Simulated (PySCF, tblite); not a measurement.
# C4H4OSSi: diradical character, part 2 of 4

tblite 0.8.0 and PySCF 2.14.0. Atoms count from 0. Earlier steps stand in the parts before.

## 8. Diradical character: HF/def2-SVP, geometry of multiplicity 3

What the job is given:

```
{"job": {"kind": "bs", "xc": "HF", "basis": "def2-SVP", "rks": true, "grid": 1}, "charge": 0, "high_spin_multiplicity": 3}
Si    -1.863215    -0.926027     0.474150
O     -3.111041     0.193997     0.472690
C     -0.162779    -0.234654     0.273839
C      1.050100    -0.999070     0.209852
C      2.158882    -0.215626     0.060266
S      1.761189     1.456071    -0.004066
C      0.084084     1.122962     0.171563
H     -3.556765     0.293658    -0.376066
H      1.092100    -2.087677     0.269839
H      3.197208    -0.535029    -0.018288
H     -0.638913     1.936638     0.199292
```

Method: HF/def2-SVP high-spin, broken-symmetry and restricted single points, gas phase.

What it wrote:

```text
high-spin state, multiplicity 3
final grid: 101200 points
cycle   1  E = -914.5206870089  dE =  1.677e+00  |g| = 4.396e-01  |ddm| = 2.749e+00
cycle   2  E = -914.6305721880  dE = -1.099e-01  |g| = 2.470e-01  |ddm| = 7.027e-01
cycle   3  E = -914.6623576927  dE = -3.179e-02  |g| = 7.422e-02  |ddm| = 2.902e-01
cycle   4  E = -914.6705259592  dE = -8.168e-03  |g| = 2.753e-02  |ddm| = 1.910e-01
cycle   5  E = -914.6724172011  dE = -1.891e-03  |g| = 1.761e-02  |ddm| = 7.813e-02
cycle   6  E = -914.6733247292  dE = -9.075e-04  |g| = 1.176e-02  |ddm| = 5.614e-02
cycle   7  E = -914.6738463878  dE = -5.217e-04  |g| = 8.750e-03  |ddm| = 4.375e-02
cycle   8  E = -914.6742152281  dE = -3.688e-04  |g| = 8.034e-03  |ddm| = 3.231e-02
cycle   9  E = -914.6745527439  dE = -3.375e-04  |g| = 7.604e-03  |ddm| = 3.087e-02
cycle  10  E = -914.6752306605  dE = -6.779e-04  |g| = 6.465e-03  |ddm| = 6.873e-02
cycle  11  E = -914.6761520258  dE = -9.214e-04  |g| = 2.801e-03  |ddm| = 1.979e-01
cycle  12  E = -914.6761179537  dE =  3.407e-05  |g| = 2.124e-03  |ddm| = 5.509e-02
cycle  13  E = -914.6761706973  dE = -5.274e-05  |g| = 8.125e-04  |ddm| = 3.118e-02
cycle  14  E = -914.6761748516  dE = -4.154e-06  |g| = 4.828e-04  |ddm| = 1.202e-02
cycle  15  E = -914.6761754841  dE = -6.326e-07  |g| = 3.162e-04  |ddm| = 6.546e-03
cycle  16  E = -914.6761761767  dE = -6.925e-07  |g| = 1.224e-04  |ddm| = 4.024e-03
cycle  17  E = -914.6761761996  dE = -2.296e-08  |g| = 7.062e-05  |ddm| = 8.420e-04
cycle  18  E = -914.6761762315  dE = -3.183e-08  |g| = 2.260e-05  |ddm| = 8.604e-04
cycle  19  E = -914.6761762324  dE = -9.002e-10  |g| = 9.588e-06  |ddm| = 7.241e-05
converged SCF energy = -914.6761762324

broken-symmetry state, M_S = 0, start: spins of the second site flipped
final grid: 48520 points
cycle   1  E = -914.6805231512  dE = -3.952e-02  |g| = 6.154e-02  |ddm| = 4.020e-01
cycle   2  E = -914.6918067208  dE = -1.128e-02  |g| = 3.509e-02  |ddm| = 2.152e-01
cycle   3  E = -914.6971919468  dE = -5.385e-03  |g| = 2.290e-02  |ddm| = 1.753e-01
cycle   4  E = -914.6990082299  dE = -1.816e-03  |g| = 1.289e-02  |ddm| = 9.979e-02
cycle   5  E = -914.7000506280  dE = -1.042e-03  |g| = 6.666e-03  |ddm| = 9.550e-02
cycle   6  E = -914.7003448606  dE = -2.942e-04  |g| = 3.209e-03  |ddm| = 6.075e-02
cycle   7  E = -914.7004001093  dE = -5.525e-05  |g| = 1.339e-03  |ddm| = 2.723e-02
cycle   8  E = -914.7004107052  dE = -1.060e-05  |g| = 5.291e-04  |ddm| = 1.406e-02
cycle   9  E = -914.7004117417  dE = -1.036e-06  |g| = 2.751e-04  |ddm| = 4.049e-03
cycle  10  E = -914.7004119629  dE = -2.212e-07  |g| = 2.047e-04  |ddm| = 8.743e-04
cycle  11  E = -914.7004121152  dE = -1.523e-07  |g| = 1.901e-04  |ddm| = 5.766e-04
cycle  12  E = -914.7004122378  dE = -1.226e-07  |g| = 1.877e-04  |ddm| = 4.576e-04
cycle  13  E = -914.7004123421  dE = -1.043e-07  |g| = 1.885e-04  |ddm| = 3.805e-04
cycle  14  E = -914.7004122012  dE =  1.409e-07  |g| = 1.868e-04  |ddm| = 5.120e-04
cycle  15  E = -914.7004115783  dE =  6.229e-07  |g| = 1.775e-04  |ddm| = 2.354e-03
cycle  16  E = -914.7004100213  dE =  1.557e-06  |g| = 1.517e-04  |ddm| = 6.796e-03
cycle  17  E = -914.7004085893  dE =  1.432e-06  |g| = 1.189e-04  |ddm| = 8.530e-03
cycle  18  E = -914.7004077965  dE =  7.928e-07  |g| = 8.392e-05  |ddm| = 7.984e-03
cycle  19  E = -914.7004075956  dE =  2.010e-07  |g| = 5.790e-05  |ddm| = 4.256e-03
cycle  20  E = -914.7004075422  dE =  5.336e-08  |g| = 3.678e-05  |ddm| = 2.739e-03
cycle  21  E = -914.7004075372  dE =  4.977e-09  |g| = 2.098e-05  |ddm| = 1.237e-03
converged SCF energy = -914.7004075372

<S^2> high spin = 2.2903, broken symmetry = 0.3823
E(HS) - E(BS) = 5318.16 cm-1
J_noodleman = -5318.16 cm-1
J_unprojected = -2659.08 cm-1
J_yamaguchi = -2787.19 cm-1

restricted closed-shell singlet
final grid: 48520 points
cycle   1  E = -914.6953553052  dE = -1.329e-02  |g| = 6.588e-02  |ddm| = 5.849e-01
cycle   2  E = -914.6964056349  dE = -1.050e-03  |g| = 4.141e-02  |ddm| = 1.408e-01
cycle   3  E = -914.6968830175  dE = -4.774e-04  |g| = 7.487e-03  |ddm| = 5.242e-02
cycle   4  E = -914.6969268375  dE = -4.382e-05  |g| = 3.060e-03  |ddm| = 2.480e-02
cycle   5  E = -914.6969334391  dE = -6.602e-06  |g| = 1.179e-03  |ddm| = 7.974e-03
cycle   6  E = -914.6969351261  dE = -1.687e-06  |g| = 5.278e-04  |ddm| = 3.958e-03
cycle   7  E = -914.6969354648  dE = -3.387e-07  |g| = 1.698e-04  |ddm| = 2.099e-03
cycle   8  E = -914.6969355015  dE = -3.674e-08  |g| = 7.375e-05  |ddm| = 6.142e-04
cycle   9  E = -914.6969355078  dE = -6.290e-09  |g| = 2.784e-05  |ddm| = 2.741e-04
converged SCF energy = -914.6969355078
```

Wall time 11 s (1 thread of AMD EPYC, shared host); peak memory 0.38 GiB.

The high-spin determinant is itself spin-contaminated (⟨S²⟩ 2.29 against 2.00), which the projection doesn't allow for.

J and the spin gap of this run are not to be taken as properties: the broken-symmetry state has ⟨S²⟩ 0.38 where antiparallel sites give about 1.0, so the electrons meant to stay apart are largely paired.

In short:

```tsv
quantity	value
closed shell less high spin	-13.0 kcal/mol
```

## 9. Diradical character: M06-2X/def2-SVP, geometry of multiplicity 3

The job, as its differences from that of step 8:

```diff
@@ -1,2 +1,2 @@
-{"job": {"kind": "bs", "xc": "HF", "basis": "def2-SVP", "rks": true, "grid": 1}, "charge": 0, "high_spin_multiplicity": 3}
+{"job": {"kind": "bs", "xc": "M06-2X", "basis": "def2-SVP", "rks": true, "grid": 2}, "charge": 0, "high_spin_multiplicity": 3}
 Si    -1.863215    -0.926027     0.474150
```

With the program's defaults for keys left out, this is: M06-2X/def2-SVP high-spin, broken-symmetry and restricted single points, gas phase.

What it wrote:

```text
high-spin state, multiplicity 3
final grid: 101200 points
cycle   1  E = -917.1411562193  dE = -3.229e-02  |g| = 7.335e-02  |ddm| = 6.130e-01
cycle   2  E = -917.1467814164  dE = -5.625e-03  |g| = 6.629e-02  |ddm| = 2.041e-01
cycle   3  E = -917.1496134887  dE = -2.832e-03  |g| = 2.490e-02  |ddm| = 8.382e-02
cycle   4  E = -917.1509882528  dE = -1.375e-03  |g| = 1.369e-02  |ddm| = 6.545e-02
cycle   5  E = -917.1516547222  dE = -6.665e-04  |g| = 8.860e-03  |ddm| = 5.541e-02
cycle   6  E = -917.1518522016  dE = -1.975e-04  |g| = 3.337e-03  |ddm| = 3.470e-02
cycle   7  E = -917.1518775315  dE = -2.533e-05  |g| = 1.267e-03  |ddm| = 1.475e-02
cycle   8  E = -917.1518795355  dE = -2.004e-06  |g| = 6.450e-04  |ddm| = 3.756e-03
cycle   9  E = -917.1518799842  dE = -4.487e-07  |g| = 1.582e-04  |ddm| = 1.644e-03
cycle  10  E = -917.1518800444  dE = -6.020e-08  |g| = 1.074e-04  |ddm| = 7.448e-04
cycle  11  E = -917.1518800576  dE = -1.319e-08  |g| = 4.552e-05  |ddm| = 2.733e-04
cycle  12  E = -917.1518800612  dE = -3.619e-09  |g| = 1.861e-05  |ddm| = 1.636e-04
converged SCF energy = -917.1518800612

broken-symmetry state, M_S = 0, start: spins of the second site flipped
final grid: 101200 points
cycle   1  E = -917.1739967357  dE = -3.746e-02  |g| = 5.654e-02  |ddm| = 5.436e-01
cycle   2  E = -917.1842323605  dE = -1.024e-02  |g| = 3.846e-02  |ddm| = 2.900e-01
cycle   3  E = -917.1878405428  dE = -3.608e-03  |g| = 3.335e-02  |ddm| = 1.327e-01
cycle   4  E = -917.1921880776  dE = -4.348e-03  |g| = 1.731e-02  |ddm| = 1.915e-01
cycle   5  E = -917.1946438926  dE = -2.456e-03  |g| = 1.222e-02  |ddm| = 1.636e-01
cycle   6  E = -917.1961884915  dE = -1.545e-03  |g| = 8.164e-03  |ddm| = 1.512e-01
cycle   7  E = -917.1969084586  dE = -7.200e-04  |g| = 4.932e-03  |ddm| = 1.104e-01
cycle   8  E = -917.1972388592  dE = -3.304e-04  |g| = 3.186e-03  |ddm| = 8.643e-02
cycle   9  E = -917.1973557652  dE = -1.169e-04  |g| = 1.708e-03  |ddm| = 6.072e-02
cycle  10  E = -917.1973796705  dE = -2.391e-05  |g| = 7.061e-04  |ddm| = 2.902e-02
cycle  11  E = -917.1973831410  dE = -3.471e-06  |g| = 4.336e-04  |ddm| = 1.254e-02
cycle  12  E = -917.1973834676  dE = -3.266e-07  |g| = 1.963e-04  |ddm| = 3.058e-03
cycle  13  E = -917.1973835249  dE = -5.726e-08  |g| = 6.658e-05  |ddm| = 1.042e-03
cycle  14  E = -917.1973835352  dE = -1.033e-08  |g| = 1.708e-05  |ddm| = 6.951e-04
cycle  15  E = -917.1973835356  dE = -3.652e-10  |g| = 8.442e-06  |ddm| = 4.696e-05
converged SCF energy = -917.1973835356

<S^2> high spin = 2.0072, broken symmetry = 0.0000
E(HS) - E(BS) = 9986.86 cm-1
J_noodleman = -9986.86 cm-1
J_unprojected = -4993.43 cm-1
J_yamaguchi = -4975.40 cm-1

restricted closed-shell singlet
final grid: 101200 points
cycle   1  E = -917.1949163722  dE = -8.843e-03  |g| = 9.218e-02  |ddm| = 6.956e-01
cycle   2  E = -917.1935402651  dE =  1.376e-03  |g| = 1.196e-01  |ddm| = 2.691e-01
cycle   3  E = -917.1973484811  dE = -3.808e-03  |g| = 1.032e-02  |ddm| = 1.418e-01
cycle   4  E = -917.1973766041  dE = -2.812e-05  |g| = 4.573e-03  |ddm| = 2.037e-02
cycle   5  E = -917.1973826122  dE = -6.008e-06  |g| = 1.330e-03  |ddm| = 6.772e-03
cycle   6  E = -917.1973834180  dE = -8.059e-07  |g| = 5.337e-04  |ddm| = 2.811e-03
cycle   7  E = -917.1973835236  dE = -1.055e-07  |g| = 1.317e-04  |ddm| = 1.064e-03
cycle   8  E = -917.1973835338  dE = -1.026e-08  |g| = 5.239e-05  |ddm| = 3.896e-04
cycle   9  E = -917.1973835353  dE = -1.523e-09  |g| = 2.433e-05  |ddm| = 1.346e-04
converged SCF energy = -917.1973835353
```

Wall time 1.7 min (1 thread of AMD EPYC, shared host); peak memory 0.56 GiB.

The broken-symmetry state collapsed to a closed shell, so its J has no meaning.

From this job:

```tsv
quantity	value
closed shell less high spin	-28.6 kcal/mol
```

## 10. Diradical character: M06/def2-SVP, geometry of multiplicity 3

The job, as its differences from that of step 9:

```diff
@@ -1,2 +1,2 @@
-{"job": {"kind": "bs", "xc": "M06-2X", "basis": "def2-SVP", "rks": true, "grid": 2}, "charge": 0, "high_spin_multiplicity": 3}
+{"job": {"kind": "bs", "xc": "M06", "basis": "def2-SVP", "rks": true, "grid": 2}, "charge": 0, "high_spin_multiplicity": 3}
 Si    -1.863215    -0.926027     0.474150
```

Level: M06/def2-SVP high-spin, broken-symmetry and restricted single points, gas phase.

What it wrote:

```text
high-spin state, multiplicity 3
final grid: 101200 points
cycle   1  E = -917.0781048526  dE = -4.900e-02  |g| = 9.295e-02  |ddm| = 8.186e-01
cycle   2  E = -917.0814272560  dE = -3.322e-03  |g| = 1.011e-01  |ddm| = 2.968e-01
cycle   3  E = -917.0872346009  dE = -5.807e-03  |g| = 3.417e-02  |ddm| = 1.499e-01
cycle   4  E = -917.0882397698  dE = -1.005e-03  |g| = 1.666e-02  |ddm| = 5.947e-02
cycle   5  E = -917.0887570080  dE = -5.172e-04  |g| = 1.094e-02  |ddm| = 4.352e-02
cycle   6  E = -917.0889899869  dE = -2.330e-04  |g| = 5.002e-03  |ddm| = 3.111e-02
cycle   7  E = -917.0890688095  dE = -7.882e-05  |g| = 2.929e-03  |ddm| = 2.498e-02
cycle   8  E = -917.0890802739  dE = -1.146e-05  |g| = 1.269e-03  |ddm| = 8.733e-03
cycle   9  E = -917.0890822261  dE = -1.952e-06  |g| = 4.475e-04  |ddm| = 3.681e-03
cycle  10  E = -917.0890823910  dE = -1.648e-07  |g| = 3.402e-04  |ddm| = 1.391e-03
cycle  11  E = -917.0890824736  dE = -8.258e-08  |g| = 1.015e-04  |ddm| = 5.956e-04
cycle  12  E = -917.0890824851  dE = -1.152e-08  |g| = 5.186e-05  |ddm| = 2.911e-04
cycle  13  E = -917.0890824872  dE = -2.136e-09  |g| = 1.911e-05  |ddm| = 1.196e-04
converged SCF energy = -917.0890824872

broken-symmetry state, M_S = 0, start: spins of the second site flipped
final grid: 101200 points
cycle   1  E = -917.1243224496  dE = -4.751e-02  |g| = 7.091e-02  |ddm| = 7.668e-01
cycle   2  E = -917.1316461117  dE = -7.324e-03  |g| = 7.753e-02  |ddm| = 3.869e-01
cycle   3  E = -917.1361819757  dE = -4.536e-03  |g| = 3.290e-02  |ddm| = 1.481e-01
cycle   4  E = -917.1387449278  dE = -2.563e-03  |g| = 1.822e-02  |ddm| = 1.322e-01
cycle   5  E = -917.1403280977  dE = -1.583e-03  |g| = 1.228e-02  |ddm| = 1.251e-01
cycle   6  E = -917.1414989270  dE = -1.171e-03  |g| = 6.739e-03  |ddm| = 1.495e-01
cycle   7  E = -917.1418111306  dE = -3.122e-04  |g| = 4.193e-03  |ddm| = 7.763e-02
cycle   8  E = -917.1418889565  dE = -7.783e-05  |g| = 2.315e-03  |ddm| = 3.842e-02
cycle   9  E = -917.1419099049  dE = -2.095e-05  |g| = 1.410e-03  |ddm| = 2.540e-02
cycle  10  E = -917.1419123752  dE = -2.470e-06  |g| = 4.489e-04  |ddm| = 6.684e-03
cycle  11  E = -917.1419126822  dE = -3.070e-07  |g| = 1.656e-04  |ddm| = 2.561e-03
cycle  12  E = -917.1419127156  dE = -3.341e-08  |g| = 5.730e-05  |ddm| = 7.636e-04
cycle  13  E = -917.1419127201  dE = -4.532e-09  |g| = 2.069e-05  |ddm| = 2.328e-04
converged SCF energy = -917.1419127201

<S^2> high spin = 2.0087, broken symmetry = 0.0000
E(HS) - E(BS) = 11594.90 cm-1
J_noodleman = -11594.90 cm-1
J_unprojected = -5797.45 cm-1
J_yamaguchi = -5772.32 cm-1

restricted closed-shell singlet
final grid: 101200 points
cycle   1  E = -917.1337950171  dE = -2.556e-03  |g| = 1.711e-01  |ddm| = 8.505e-01
cycle   2  E = -917.1186873807  dE =  1.511e-02  |g| = 2.907e-01  |ddm| = 6.213e-01
cycle   3  E = -917.1417209490  dE = -2.303e-02  |g| = 2.639e-02  |ddm| = 3.593e-01
cycle   4  E = -917.1418928970  dE = -1.719e-04  |g| = 8.884e-03  |ddm| = 4.686e-02
cycle   5  E = -917.1419118028  dE = -1.891e-05  |g| = 1.805e-03  |ddm| = 1.229e-02
cycle   6  E = -917.1419125074  dE = -7.046e-07  |g| = 9.126e-04  |ddm| = 2.748e-03
cycle   7  E = -917.1419127025  dE = -1.951e-07  |g| = 2.298e-04  |ddm| = 1.039e-03
cycle   8  E = -917.1419127163  dE = -1.378e-08  |g| = 1.311e-04  |ddm| = 5.288e-04
cycle   9  E = -917.1419127212  dE = -4.949e-09  |g| = 3.494e-05  |ddm| = 1.820e-04
converged SCF energy = -917.1419127212
```

Run time: 1.7 min. Hardware: 1 thread of AMD EPYC, shared host; peak memory 0.57 GiB.

The broken-symmetry state collapsed to a closed shell, so its J has no meaning.

In short:

```tsv
quantity	value
closed shell less high spin	-33.2 kcal/mol
```

## 11. Diradical character: wB97X/def2-SV(P), geometry of multiplicity 3

The job, as its differences from that of step 10:

```diff
@@ -1,2 +1,2 @@
-{"job": {"kind": "bs", "xc": "M06", "basis": "def2-SVP", "rks": true, "grid": 2}, "charge": 0, "high_spin_multiplicity": 3}
+{"job": {"kind": "bs", "xc": "wB97X", "basis": "def2-SV(P)", "rks": true, "grid": 1, "x2c": false}, "charge": 0, "high_spin_multiplicity": 3}
 Si    -1.863215    -0.926027     0.474150
```

With the program's defaults for keys left out, this is: wB97X/def2-SV(P) high-spin, broken-symmetry and restricted single points, gas phase.

What it wrote:

```text
high-spin state, multiplicity 3
final grid: 48520 points
cycle   1  E = -917.0683037249  dE =  1.396e+00  |g| = 4.655e-01  |ddm| = 2.787e+00
cycle   2  E = -917.0705886550  dE = -2.285e-03  |g| = 5.310e-01  |ddm| = 8.177e-01
cycle   3  E = -917.1792116682  dE = -1.086e-01  |g| = 5.265e-02  |ddm| = 4.344e-01
cycle   4  E = -917.1827206620  dE = -3.509e-03  |g| = 2.537e-02  |ddm| = 1.346e-01
cycle   5  E = -917.1836980777  dE = -9.774e-04  |g| = 1.335e-02  |ddm| = 6.239e-02
cycle   6  E = -917.1841235671  dE = -4.255e-04  |g| = 6.562e-03  |ddm| = 4.532e-02
cycle   7  E = -917.1842834039  dE = -1.598e-04  |g| = 2.530e-03  |ddm| = 3.772e-02
cycle   8  E = -917.1843024230  dE = -1.902e-05  |g| = 1.235e-03  |ddm| = 1.209e-02
cycle   9  E = -917.1843068447  dE = -4.422e-06  |g| = 6.975e-04  |ddm| = 5.152e-03
cycle  10  E = -917.1843080566  dE = -1.212e-06  |g| = 4.268e-04  |ddm| = 2.293e-03
cycle  11  E = -917.1843087113  dE = -6.547e-07  |g| = 1.851e-04  |ddm| = 2.023e-03
cycle  12  E = -917.1843088138  dE = -1.026e-07  |g| = 1.363e-04  |ddm| = 7.539e-04
cycle  13  E = -917.1843088404  dE = -2.652e-08  |g| = 4.863e-05  |ddm| = 3.866e-04
cycle  14  E = -917.1843088449  dE = -4.553e-09  |g| = 2.470e-05  |ddm| = 1.473e-04
converged SCF energy = -917.1843088449

broken-symmetry state, M_S = 0, start: spins of the second site flipped
final grid: 48520 points
cycle   1  E = -917.2028514129  dE = -3.214e-02  |g| = 5.612e-02  |ddm| = 3.946e-01
cycle   2  E = -917.2160362255  dE = -1.318e-02  |g| = 3.647e-02  |ddm| = 2.577e-01
cycle   3  E = -917.2228219760  dE = -6.786e-03  |g| = 3.220e-02  |ddm| = 1.933e-01
cycle   4  E = -917.2282715840  dE = -5.450e-03  |g| = 1.548e-02  |ddm| = 2.440e-01
cycle   5  E = -917.2299658086  dE = -1.694e-03  |g| = 1.010e-02  |ddm| = 1.204e-01
cycle   6  E = -917.2311990902  dE = -1.233e-03  |g| = 6.825e-03  |ddm| = 1.462e-01
cycle   7  E = -917.2316383480  dE = -4.393e-04  |g| = 4.640e-03  |ddm| = 8.511e-02
cycle   8  E = -917.2318991207  dE = -2.608e-04  |g| = 2.868e-03  |ddm| = 7.609e-02
cycle   9  E = -917.2320451698  dE = -1.460e-04  |g| = 1.847e-03  |ddm| = 6.981e-02
cycle  10  E = -917.2321129795  dE = -6.781e-05  |g| = 1.017e-03  |ddm| = 5.863e-02
cycle  11  E = -917.2321311948  dE = -1.822e-05  |g| = 4.659e-04  |ddm| = 3.210e-02
cycle  12  E = -917.2321360026  dE = -4.808e-06  |g| = 2.281e-04  |ddm| = 1.903e-02
cycle  13  E = -917.2321368113  dE = -8.087e-07  |g| = 1.074e-04  |ddm| = 9.438e-03
cycle  14  E = -917.2321368344  dE = -2.306e-08  |g| = 3.461e-05  |ddm| = 7.013e-04
cycle  15  E = -917.2321368476  dE = -1.324e-08  |g| = 1.482e-05  |ddm| = 8.553e-04
cycle  16  E = -917.2321368506  dE = -2.944e-09  |g| = 9.083e-06  |ddm| = 3.617e-04
converged SCF energy = -917.2321368506

<S^2> high spin = 2.0155, broken symmetry = 0.0000
E(HS) - E(BS) = 10497.03 cm-1
J_noodleman = -10497.03 cm-1
J_unprojected = -5248.52 cm-1
J_yamaguchi = -5208.13 cm-1

restricted closed-shell singlet
final grid: 48520 points
cycle   1  E = -917.2303454481  dE = -6.640e-03  |g| = 8.444e-02  |ddm| = 5.330e-01
cycle   2  E = -917.2303986121  dE = -5.316e-05  |g| = 8.620e-02  |ddm| = 1.703e-01
cycle   3  E = -917.2321197641  dE = -1.721e-03  |g| = 5.119e-03  |ddm| = 8.685e-02
cycle   4  E = -917.2321324550  dE = -1.269e-05  |g| = 2.422e-03  |ddm| = 1.610e-02
cycle   5  E = -917.2321360354  dE = -3.580e-06  |g| = 9.996e-04  |ddm| = 7.480e-03
cycle   6  E = -917.2321367091  dE = -6.737e-07  |g| = 3.879e-04  |ddm| = 2.978e-03
cycle   7  E = -917.2321368204  dE = -1.113e-07  |g| = 1.582e-04  |ddm| = 1.077e-03
cycle   8  E = -917.2321368467  dE = -2.631e-08  |g| = 5.650e-05  |ddm| = 5.747e-04
cycle   9  E = -917.2321368504  dE = -3.743e-09  |g| = 2.580e-05  |ddm| = 1.953e-04
converged SCF energy = -917.2321368504
```

Run time: 45 s. Hardware: 1 thread of AMD EPYC, shared host; peak memory 0.58 GiB.

The broken-symmetry state collapsed to a closed shell, so its J has no meaning.

Key values:

```tsv
quantity	value
closed shell less high spin	-30.0 kcal/mol
```

(Part 2 of 4 ends here.)
